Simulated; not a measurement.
Program: an electronic-structure code.

input.yaml

```yaml
accuracy: low
crystal:
  lattice:
    - [7.094447, 0.0, 0.0]
    - [0.0, 7.094447, 0.0]
    - [0.0, 0.0, 7.094447]
  atoms:
    - { symbol: Li, position: [-0.03957938, 0.06326425, 0.06651883] }
    - { symbol: Li, position: [0.44155087, 0.0195647, -0.16026208] }
    - { symbol: Li, position: [-0.03559384, 0.63132689, -0.00529589] }
    - { symbol: Li, position: [0.0514239, 0.04920398, 0.41621433] }
    - { symbol: Li, position: [0.16218183, 0.38079493, 0.27960252] }
    - { symbol: Li, position: [0.47734494, 0.58505894, 0.04746774] }
    - { symbol: Li, position: [0.53836737, 0.0737615, 0.48553558] }
    - { symbol: Li, position: [0.71431497, 0.330139, 0.27234605] }
    - { symbol: Li, position: [-0.06158239, 0.61524012, 0.43052157] }
    - { symbol: Li, position: [0.21960231, 0.76681763, 0.23484811] }
    - { symbol: Li, position: [0.15168493, 0.32848447, 0.7826739] }
    - { symbol: Li, position: [0.44373284, 0.48105045, 0.58307353] }
    - { symbol: Li, position: [0.6683316, 0.77140195, 0.23902233] }
    - { symbol: Li, position: [0.80020898, 0.35798865, 0.70544986] }
    - { symbol: Li, position: [0.2147877, 0.82621602, 0.71127572] }
    - { symbol: Li, position: [0.81471002, 0.84298041, 0.70686743] }
basis:
  ecutwfc: 420.0
kpoints:
  mp_grid: { grid: [3, 3, 3] }
hamiltonian:
  xc: lda
scf:
  occupations: { method: fermi_dirac, width: 0.16 }
  lower_state_search: "off"
  max_iter: 78
md:
  timestep: 1
  n_steps: 25
  ensemble: nvt_langevin
  temperature: 1440.0
  initial_velocities: maxwell_boltzmann
  seed: 174747
  friction: 0.02
  masses: [{ species: Li, mass: 0.0 }]
```

Launched with:

```bash
$ dft run input.yaml --threads 1 --pin off --max-ram 3072MiB --backend cpu --events-out ev --progress --plain --runs-dir out
```

**Question.** What does the program answer?

**Answer.** The input was rejected before any iteration.

```
Error: invalid value for `md.masses[].mass`: must be finite and > 0; got 0 u
```

The LDA dynamics run behind this (16 atoms in its input) lasted 0.02 s of wall time on one thread of Arm Neoverse V1. The host was shared, and the program was a development build.
